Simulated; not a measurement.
# Al5Co2Ni3: a trial structure relaxed, part 2 of 2

The task: take a trial cell of Al5Co2Ni3 to zero force and stress.

DFT PBE, scalar-relativistic, plane waves, PAW. Earlier steps stand in the parts before.

## 4. Relaxation on the finer mesh

The end of the coarse run is made exact in the group found at a tolerance of 0.06 Å and reduced to its primitive cell.

input.yaml reads:

```yaml
crystal:
  lattice:
    - [2.8591150503, 0.0, 0.0]
    - [0.0, 2.8591150503, 0.0]
    - [0.0, 0.0, 14.5996209474]
  atoms:
    - { symbol: Al, position: [0.0, 0.0, 0.8987254458] }
    - { symbol: Al, position: [0.0, 0.0, 0.1012745542] }
    - { symbol: Al, position: [0.0, 0.0, 0.2961405132] }
    - { symbol: Al, position: [0.0, 0.0, 0.5] }
    - { symbol: Al, position: [0.0, 0.0, 0.7038594868] }
    - { symbol: Co, position: [0.5, 0.5, 0.1980187694], spin: 0.46 }
    - { symbol: Co, position: [0.5, 0.5, 0.8019812306], spin: 0.46 }
    - { symbol: Ni, position: [0.5, 0.5, 0.0] }
    - { symbol: Ni, position: [0.5, 0.5, 0.3982177769] }
    - { symbol: Ni, position: [0.5, 0.5, 0.6017822231] }
basis:
  ecutwfc: 420
kpoints:
  mp_grid: { grid: [14, 14, 4] }
hamiltonian:
  xc: pbe
scf:
  occupations: { method: gaussian, width: 0.1 }
output:
  forces: true
  stress: true
  eigenvalues: true
  populations: true
magnetization:
  spin_polarized: true
relax:
  adjacent_minimum: "off"
  f_tol: 0.01
  max_steps: 80
  cell: { stress_tol: 0.05 }
```

On the command line:

```sh
$ dft run input.yaml --threads 4 --pin off --max-ram 8192MiB --backend cpu --events-out ev --progress --plain --runs-dir out
```

Standard output:

```text
Warning: RAYON_NUM_THREADS=4 ignored (pool sized by the plan → 4); use --threads N
Engine: dft, x86_64-unknown-linux-gnu
Pseudopotentials: kind: paw
Pseudopotential: Al, paw, valence charge 3, recommended cutoff 420 eV (normal), Al.paw
Pseudopotential: Co, paw, valence charge 17, recommended cutoff 420 eV (normal), Co.paw
Pseudopotential: Ni, paw, valence charge 18, recommended cutoff 420 eV (normal), Ni.paw
Functional definition: PBE
  parameter kappa = 0.804
  parameter beta = 0.06672455060314922
  exchange = pbe_x(kappa = kappa, mu = beta*pi^2/3)
  correlation = pbe_c(beta = beta)
Crystal: 10 atoms, lattice volume = 119.345 Å³
Basis set: ecut = 420 eV, 2349 PW (Γ), exchange–correlation on 40×40×200 points (8 copies of the dense FFT grid, shifted against one another)
Bands: 63, of which v1, the nominal top of the filled ones, is band 52 counted from 1 (51 counted from 0)
Symmetry: 16 space group operations
Space group: P4/mmm (ITA 123), of the structure as read, at distance tolerance 4.9e-5 Å
Magnetic group: BNS 123.339 (UNI 999), of the structure as read, at distance tolerance 4.9e-5 Å
k-points: 108 of 784
Non-local potential: Al, projectors of the file, l = 0: 2, l = 1: 2, l = 2: 1
Non-local potential: Co, projectors of the file, l = 0: 3, l = 1: 2, l = 2: 3, l = 3: 1
Non-local potential: Ni, projectors of the file, l = 0: 3, l = 1: 2, l = 2: 3, l = 3: 1
PAW form: soft (Blöchl's): semilocal exchange-correlation on the pseudo side does not see the compensation charge
PAW one-centre angular grid: Al, 110 points (default); XC on 64 Gauss nodes
PAW one-centre angular grid: Co, 590 points (default); XC on 64 Gauss nodes
PAW one-centre angular grid: Ni, 590 points (default); XC on 64 Gauss nodes
Initial density: superposition of atomic densities (chi_scale 0.1, normalization cell)
Starting moments: Σ|m| = 0.92 μB on 2 of 10 sites
Initial wavefunctions: pseudopotential atomic-orbital guess
Functional: x = pbe(κ = 0.804, μ = 0.2195149727645171), c = pbe(β = 0.06672455060314922)
iter 1 solved again at ethr=2.46e-3 eV; its pass at ethr=3.10e-3 eV (dr2=2.53e0 eV) is discarded
SCF iter   1: F=—  HF=-30457.320213 eV  |F-HF|=—  |Δ(HF+E_count)|=         —  Δρ=3.14e-2 (↑2.51e-2 ↓3.14e-2)  dr2=2.58e0  dr2_m=2.69e-2  M=0.787 μB ∫|m|=1.002 μB  β_m=0.30  ethr=2.46e-3  ⟨swp⟩=1.5  Hψ=72156  notcnv=0  defer=2
Mixer restart at iter 1: flushing history
preconditioner: auto → Kerker (q_TF=auto, 2.662 Å⁻¹)  [metal: Δε(μ)=0.002 eV  Ē_g=6.075 eV  σ=0.100 eV  W_gap=0.01  n_scr=40 (ndim 8)  ℏωp=27.0 eV  f_vac=0.000  D(μ)=8.28/eV (n_scr^D=96)]
spin=Collinear: Kerker preconditioning applied to the charge; magnetization (m = ρ↑ − ρ↓) channel mixes plain (no charge-response kernel on spin).
SCF iter   2: F=—  HF=-30458.167655 eV  |F-HF|=—  |Δ(HF+E_count)|=   8.47e-1  Δρ=2.03e-2 (↑1.93e-2 ↓2.03e-2)  dr2=2.06e0  dr2_m=1.62e-2  M=0.798 μB ∫|m|=1.013 μB  β_m=0.33  ethr=2.46e-3  ⟨swp⟩=2.2  Hψ=20725  notcnv=0  defer=1
SCF iter   3: F=—  HF=-30461.119821 eV  |F-HF|=—  |Δ(HF+E_count)|=    2.95e0  Δρ=1.61e-2 (↑1.59e-2 ↓1.61e-2)  dr2=1.82e0  dr2_m=1.01e-2  M=0.802 μB ∫|m|=1.021 μB  β_m=0.21  ethr=2.00e-3  ⟨swp⟩=2.0  Hψ=17333  notcnv=0  defer=807
SCF iter   4: F=—  HF=-30462.766574 eV  |F-HF|=—  |Δ(HF+E_count)|=    1.65e0  Δρ=1.38e-2 (↑1.32e-2 ↓1.38e-2)  dr2=1.22e0  dr2_m=5.37e-3  M=0.774 μB ∫|m|=1.008 μB  β_m=0.27  ethr=1.77e-3  ⟨swp⟩=2.0  Hψ=15688  notcnv=0  defer=815
SCF iter   5: F=—  HF=-30464.876650 eV  |F-HF|=—  |Δ(HF+E_count)|=    2.11e0  Δρ=6.70e-3 (↑6.16e-3 ↓6.70e-3)  dr2=4.19e-1  dr2_m=1.36e-3  M=0.757 μB ∫|m|=1.006 μB  β_m=0.44  ethr=1.18e-3  ⟨swp⟩=2.5  Hψ=22338  notcnv=0  defer=838
SCF iter   6: F=—  HF=-30465.011560 eV  |F-HF|=—  |Δ(HF+E_count)|=   1.35e-1  Δρ=8.28e-3 (↑8.28e-3 ↓6.23e-3)  dr2=1.17e-1  dr2_m=2.19e-3  M=0.695 μB ∫|m|=0.986 μB  β_m=0.72  ethr=4.07e-4  ⟨swp⟩=2.8  Hψ=22834  notcnv=0  defer=858
SCF iter   7: F=—  HF=-30465.170054 eV  |F-HF|=—  |Δ(HF+E_count)|=         —  Δρ=5.64e-3 (↑5.64e-3 ↓2.14e-3)  dr2=3.45e-2  dr2_m=7.52e-3  M=0.626 μB ∫|m|=0.903 μB  β_m=0.72  ethr=1.13e-4  ⟨swp⟩=2.0  Hψ=21795  notcnv=0  defer=889
SCF iter   8: F=—  HF=-30465.183736 eV  |F-HF|=—  |Δ(HF+E_count)|=   1.37e-2  Δρ=3.14e-3 (↑3.14e-3 ↓2.78e-3)  dr2=2.77e-2  dr2_m=3.21e-3  M=0.605 μB ∫|m|=0.869 μB  β_m=0.73  ethr=3.35e-5  ⟨swp⟩=2.0  Hψ=20800  notcnv=0  defer=889
SCF iter   9: F=—  HF=-30465.182047 eV  |F-HF|=—  |Δ(HF+E_count)|=   1.69e-3  Δρ=1.99e-3 (↑1.99e-3 ↓1.47e-3)  dr2=6.29e-3  dr2_m=1.65e-3  M=0.603 μB ∫|m|=0.862 μB  β_m=0.86  ethr=2.69e-5  ⟨swp⟩=2.0  Hψ=24951  notcnv=0  defer=891
SCF iter  10: F=—  HF=-30465.181549 eV  |F-HF|=—  |Δ(HF+E_count)|=   4.99e-4  Δρ=6.49e-4 (↑2.59e-4 ↓6.49e-4)  dr2=5.16e-4  dr2_m=9.49e-5  M=0.592 μB ∫|m|=0.834 μB  β_m=0.89  ethr=6.11e-6  ⟨swp⟩=2.0  Hψ=18593  notcnv=0  defer=890
SCF iter  11: F=—  HF=-30465.181696 eV  |F-HF|=—  |Δ(HF+E_count)|=   1.47e-4  Δρ=9.93e-4 (↑9.93e-4 ↓7.90e-4)  dr2=2.37e-3  dr2_m=3.41e-5  M=0.587 μB ∫|m|=0.826 μB  β_m=0.89  ethr=5.01e-7  ⟨swp⟩=2.0  Hψ=25047  notcnv=0  defer=887
SCF iter  12: F=—  HF=-30465.181447 eV  |F-HF|=—  |Δ(HF+E_count)|=   2.49e-4  Δρ=1.50e-4 (↑1.50e-4 ↓1.37e-4)  dr2=5.98e-5  dr2_m=3.81e-6  M=0.586 μB ∫|m|=0.822 μB  β_m=0.94  ethr=5.01e-7  ⟨swp⟩=2.3  Hψ=22420  notcnv=0  defer=884
SCF iter  13: F=—  HF=-30465.181526 eV  |F-HF|=—  |Δ(HF+E_count)|=   7.88e-5  Δρ=7.60e-5 (↑7.60e-5 ↓5.49e-5)  dr2=8.28e-6  dr2_m=1.96e-6  M=0.584 μB ∫|m|=0.818 μB  β_m=0.97  ethr=5.80e-8  ⟨swp⟩=2.0  Hψ=19289  notcnv=0  defer=878
SCF iter  14: F=—  HF=-30465.181526 eV  |F-HF|=—  |Δ(HF+E_count)|=   1.19e-7  Δρ=3.44e-5 (↑1.27e-5 ↓3.44e-5)  dr2=1.72e-6  dr2_m=2.12e-7  M=0.584 μB ∫|m|=0.818 μB  β_m=0.96  ethr=8.04e-9  ⟨swp⟩=2.0  Hψ=18407  notcnv=0  defer=878
SCF iter  15: F=—  HF=-30465.181526 eV  |F-HF|=—  |Δ(HF+E_count)|=   1.34e-7  Δρ=1.08e-5 (↑1.08e-5 ↓9.99e-6)  dr2=2.29e-7  dr2_m=6.18e-8  M=0.583 μB ∫|m|=0.817 μB  β_m=0.98  ethr=1.67e-9  ⟨swp⟩=2.0  Hψ=17393  notcnv=0  defer=878
SCF iter  16: F=—  HF=-30465.181526 eV  |F-HF|=—  |Δ(HF+E_count)|=   1.82e-8  Δρ=2.66e-6 (↑2.66e-6 ↓2.09e-6)  dr2=2.33e-8  dr2_m=1.30e-10  M=0.583 μB ∫|m|=0.817 μB  β_m=0.99  ethr=2.22e-10  ⟨swp⟩=2.0  Hψ=18336  notcnv=0  defer=878
SCF iter  17: F=-30465.181526 eV  HF=-30465.181526 eV  |F-HF|=5.26e-8  |Δ(HF+E_count)|=   1.90e-9  Δρ=2.75e-6 (↑2.75e-6 ↓2.75e-6)  dr2=5.28e-8  dr2_m=4.75e-11  M=0.583 μB ∫|m|=0.817 μB  ethr=2.27e-11  ⟨swp⟩=9.3  Hψ=54661  notcnv=0
SCF 1 converged in 17 iterations: F = -30465.181526 eV  dr2 = 5.28e-8
relax step   1: F+E_penalty+E_count = -30465.18152553 eV  Δ(F+E_penalty+E_count) = +0.000e0 eV  max|allowed force component| = 1.161e-1 eV/Å  Δτ_max = 0.0000 Å  P = -0.031 GPa  Ω = 119.345 Å³  (17 SCF iters, dr2 threshold 1.00e-7 eV, accepted)
[... 20 lines left out ...]
relax step   2: F+E_penalty+E_count = -30465.18427128 eV  Δ(F+E_penalty+E_count) = -2.746e-3 eV  max|allowed force component| = 5.893e-2 eV/Å  Δτ_max = 0.0078 Å  P = -0.004 GPa  Ω = 119.309 Å³  energy of the carried Pulay correction = +1.827e-5 eV  (12 SCF iters, dr2 threshold 8.42e-7 eV, accepted)
[... 21 lines left out ...]
relax step   3: F+E_penalty+E_count = -30465.18606601 eV  Δ(F+E_penalty+E_count) = -1.795e-3 eV  max|allowed force component| = 1.145e-2 eV/Å  Δτ_max = 0.0084 Å  P = +0.027 GPa  Ω = 119.284 Å³  energy of the carried Pulay correction = +3.124e-5 eV  (15 SCF iters, dr2 threshold 3.48e-7 eV, accepted)
[... 18 lines left out ...]
relax step   4: F+E_penalty+E_count = -30465.18607511 eV  Δ(F+E_penalty+E_count) = -9.098e-6 eV  max|allowed force component| = 2.549e-3 eV/Å  Δτ_max = 0.0009 Å  P = +0.001 GPa  Ω = 119.307 Å³  energy of the carried Pulay correction = +1.953e-5 eV  (14 SCF iters, dr2 threshold 8.20e-9 eV, accepted)
[... 14 lines left out ...]
relax step   5: F+E_penalty+E_count = -30465.18610539 eV  Δ(F+E_penalty+E_count) = -3.028e-5 eV  max|allowed force component| = 2.551e-3 eV/Å  Δτ_max = 0.0000 Å  P = +0.002 GPa  Ω = 119.307 Å³  stress off target by 7.25e-3 GPa  SCF on the basis re-selected at this cell (its energy is not comparable with the rows above)  (10 SCF iters)
basis re-selected at this cell: Δ(F+E_penalty+E_count) = -3.028e-5 eV, ΔP = +0.001 GPa vs the last step (what re-selecting the basis moved, of the pressure what is left beyond the Pulay correction that the steps carried, after the strain that the cell walked since its last selection, with what the two solves' SCF thresholds leave and, on support functions, any second-order correction that the steps lacked; it is no measure of the basis error at this ecutwfc). This SCF's stress stands 7.25e-3 GPa from its target on what of the cell is left free (relax.cell.stress_tol is 5.00e-2 GPa) and its largest allowed force component is 2.55e-3 eV/Å (relax.f_tol is 1.00e-2 eV/Å): within both
an SCF from antiferromagnetic starting moments (0.00, 0.00, 0.00, 0.00, 0.00, -0.46, 0.46, 0.00, 0.00, 0.00 Bohr magnetons, atom by atom) was not made, so that it is not known whether that order lies lower: the deck asks for what bars it, or types moments that do (magnetization.spin_polarized, in the input reference, names some of the keys), or the run goes by scf.lower_state_search: light, the default, which as a rule tries one only behind a close that has lost an order of both signs, or on which an open d or half-filled 4f shell of a PAW file has lost a moment that was set nearer to Hund's than to what is left; or, under a Hubbard U, one that names an f shell that the input leaves bare beside given moments, or a larger moment for a shell of low spin that is given one. standard, with a start from the atoms, tries one behind each close (in a relaxation, ahead of its steps or at their end). To set out from that order, type those moments (crystal.atoms[].spin; where shells were raised to Hund's moment, beside crystal.symmetry.detect: false) under scf.lower_state_search: light. The bands of the close that named these starting moments, or of the one ahead of a search that led to it (under cold or Methfessel-Paxton smearing those of the Gaussian ahead of it) read a cost of +2.87 meV for the turn to them, carried on from a small turn (+2.87 by the pairs of d shells alone)
SCF converged after 10 iterations
Magnetization: 0.6247 μB (51.8123 up, 51.1877 down)
Absolute magnetization: 0.8733 μB (∫|ρ↑−ρ↓|, with the PAW one-centre terms)
Spin contamination: 0.0617 ħ² per cell (⟨S²⟩ above its minimum at these occupations)
Per-site moments (μB) at R_I (Å): [(-0.005918387333966578, 1.018320272052741), (-0.005918387333966611, 1.0183202720527413), (-0.007620392637953645, 1.025159177192088), (-0.0020655292418418412, 1.0334642513487162), (-0.007620392637953686, 1.025159177192088), (0.33787520425145534, 1.0183202720527413), (0.3378752042514553, 1.018320272052741), (0.050501585125923794, 1.0323208968441784), (-0.0033070581087950284, 1.033251426647826), (-0.0033070581087950328, 1.0332514266478265)]
Free energy (F): -30465.186105 eV
Harris-Foulkes:  -30465.186105 eV  (|F-HF|=4.73e-11)
Internal energy: -30465.160281 eV  (E = F + TS)
E sigma→0 (E₀):  -30465.173193 eV
Entropy (-TS):   -0.025824 eV (-2.582 meV/atom)
Fermi energy:    13.974790 eV
--- Per-component energies (eV) ---
  E_band       = -1592.338653
  E_kinetic    = 1897.621239
  E_local      = -20762.680629  (includes V_loc(G=0)·N_el)
  E_nonlocal   = 2876.564573
  E_hartree    = 8945.193119
  E_xc         = -779.455283
  E_vxc        = -894.355577  (∫ρ·V_xc dr)
  E_paw        = -10271.686276  (= ΣΔE_a)
  E_vpaw       = -2599.874725  (= ΣTr[D̂ρ^β])
  E_aug_tail   = 0.001542  (compensation charges beyond the density's cutoff)
  E_ewald      = -12370.718566
  E_smearing   = -0.025824  (= −TS)
  E_closure    = -0.000000  (closes the sum)
  Σ components = -30465.186105   (vs F -30465.186105, Δ=0.00e0)
--- Forces (eV/Å), atoms counted from 1 ---
  atom   1  Al    -0.00000000     0.00000000    -0.00236120
  atom   2  Al    -0.00000000     0.00000000     0.00236120
  atom   3  Al    -0.00000000     0.00000000    -0.00037201
  atom   4  Al    -0.00000000    -0.00000000     0.00000000
  atom   5  Al    -0.00000000     0.00000000     0.00037201
  atom   6  Co    -0.00000000     0.00000000    -0.00255145
  atom   7  Co    -0.00000000     0.00000000     0.00255145
  atom   8  Ni     0.00000000     0.00000000     0.00000000
  atom   9  Ni    -0.00000000     0.00000000     0.00076536
  atom  10  Ni    -0.00000000     0.00000000    -0.00076536
  max |Σ_I F_I| component: 4.34e-19 eV/Å
--- Stress (GPa, compression-positive) ---
        0.006385       0.000000       0.000000
        0.000000       0.006385       0.000000
        0.000000       0.000000      -0.007252
  P = ⅓ Tr σ = 0.0018 GPa (0.018 kbar)
--- Band table (eV; the first three rows and the last of 216) ---
  k-point 0 ↑: bands = ["-89.4276", "-89.2989", "-89.2984", "-80.8453", "-80.8453", "-49.8664", "-49.8128", "-49.8128", "-49.7061", "-49.7051", "-49.7051", "-49.7044", "-49.7044", "-49.6969", "-44.1651", "-44.1651", "-44.1651", "-44.1651", "-44.1004", "-44.1004", "2.9392", "3.6255", "3.7090", "5.7491", "5.7518", "8.7097", "8.7585", "10.5900", "10.7092", "10.7958", "10.8346", "10.9132", "11.0254", "11.2760", "11.3009", "11.9183", "11.9183", "11.9327", "11.9327", "12.2439", "12.2439", "12.4456", "12.5246", "12.5630", "12.7085", "12.7085", "12.8495", "12.8495", "13.1660", "13.1678", "13.5886", "13.7950", "15.7720", "15.8791", "19.4602", "19.6973", "19.6973", "20.6096", "20.6096", "20.6526", "20.6526", "22.1421", "22.2277"]
[... 3 lines left out ...]
--- Relaxed structure (4 steps of the walk, 4 accepted, 1 SCFs on fresh bases) ---
  F+E_penalty+E_count = -30465.18610539 eV   max|allowed force component| = 2.551e-3 eV/Å   (the final SCF, on the basis selected at the relaxed cell)
  cell:  # Å, volume = 119.3068 Å³
    - [2.8721828705636434, -3.495053739378164e-36, 0.0]
    - [-3.495053739378164e-36, 2.8721828705636434, 0.0]
    - [0.0, 0.0, 14.46242607659947]
  atoms:
    - { symbol: Al, position: [-4.275847957664046e-36, 1.9405771500167558e-37, 0.8988909271285561] }
    - { symbol: Al, position: [-6.578227627175456e-38, 6.874247870398347e-37, 0.10110907287144388] }
    - { symbol: Al, position: [3.3351614069779553e-35, 5.4895309548779166e-36, 0.297187487119931] }
    - { symbol: Al, position: [-5.591493483099137e-36, 1.9372880362031716e-36, 0.5] }
    - { symbol: Al, position: [3.124658122908341e-35, -3.9831168282547386e-36, 0.7028125128800692] }
    - { symbol: Co, position: [0.5, 0.5, 0.19814697389400343] }
    - { symbol: Co, position: [0.5, 0.5, 0.8018530261059966] }
    - { symbol: Ni, position: [0.5, 0.5, -5.9409880647817045e-21] }
    - { symbol: Ni, position: [0.5, 0.5, 0.3985632752886686] }
    - { symbol: Ni, position: [0.5, 0.5, 0.6014367247113314] }
--- Löwdin populations: 10 sites ---
  site symbol       q [e]    m [muB]
     0     Al      3.2555    -0.0082
     1     Al      3.2555    -0.0082
     2     Al      3.2451    -0.0133
     3     Al      3.3090    -0.0087
     4     Al      3.2451    -0.0133
     5     Co     16.6207     0.3342
     6     Co     16.6207     0.3342
     7     Ni     17.5154     0.0422
     8     Ni     17.5167    -0.0031
     9     Ni     17.5167    -0.0031
  spilling = 0.008732 (of n_electrons = 103.000000)
```

Run time: 5.3 min. Hardware: 4 threads of AMD EPYC 7R43 (Zen 3), shared host; peak memory 1.4 GiB.

The steps of the relaxation:

| step | E - E(step 1) (eV/cell) | largest force component (eV/Å) | pressure (GPa) | volume (Å³) |
| --- | --- | --- | --- | --- |
| 1 | 0.0000 | 0.1161 | -0.03 | 119.35 |
| 2 | -0.0027 | 0.0589 | 0.00 | 119.31 |
| 3 | -0.0045 | 0.0115 | 0.03 | 119.28 |
| 4 | -0.0045 | 0.0025 | 0.00 | 119.31 |
| 5 | -0.0046 | 0.0026 | 0.00 | 119.31 |

Step 1 is the start. Step 5 repeats the geometry before it on a plane-wave basis chosen anew for that cell, so its energy need not be comparable with the rows above.

|  | before | after | change |
| --- | --- | --- | --- |
| a (Å) | 2.859 | 2.872 | +0.5 % |
| b (Å) | 2.859 | 2.872 | +0.5 % |
| c (Å) | 14.600 | 14.462 | -0.9 % |
| volume (Å³/atom) | 11.93 | 11.93 | 0.0 % |
| shortest distance (Å) | 2.466 | 2.469 | +0.1 % |
| space group (0.01 Å) | P4/mmm | P4/mmm | same |

Forces and stress were held to the start's 16 operations: a distortion of lower symmetry was not tested.

Site by site:

```
atom  moment in the atom's sphere (μB)  Löwdin electrons
 Al1                             -0.01              3.26
 Al2                             -0.01              3.26
 Al3                             -0.01              3.25
 Al4                              0.00              3.31
 Al5                             -0.01              3.25
 Co6                              0.34             16.62
 Co7                              0.34             16.62
 Ni8                              0.05             17.52
 Ni9                              0.00             17.52
Ni10                              0.00             17.52
```

The Löwdin counts miss 0.90 of the 103 electrons, which the atomic orbitals do not span, so they are no charges.

## 5. Results

The summary covers parts 1 to 2. Changes of volume or cell count from the first structure of part 1.

| quantity | value |
| --- | --- |
| symmetry at the end (tolerance 0.05 Å) | space group P4/mmm (No. 123) |
| conventional cell | a = 2.872 Å, b = 2.872 Å, c = 14.462 Å, α = 90.00°, β = 90.00°, γ = 90.00° |
| volume | 11.93 Å³/atom |
| energy over the elements | -0.62 eV/atom |
| gap on the mesh | none (metal) |
| total moment | 0.62 μB/cell |

The space group P4/mmm (No. 123) is kept, and the volume per atom shrinks by 7.6 % from the first guess. A negative formation energy is needed for stability but isn't enough; other structures and compounds were not set against it here. No finished test with a distortion of lower symmetry is shown, so the end may be a saddle point. Other magnetic orders were not searched.
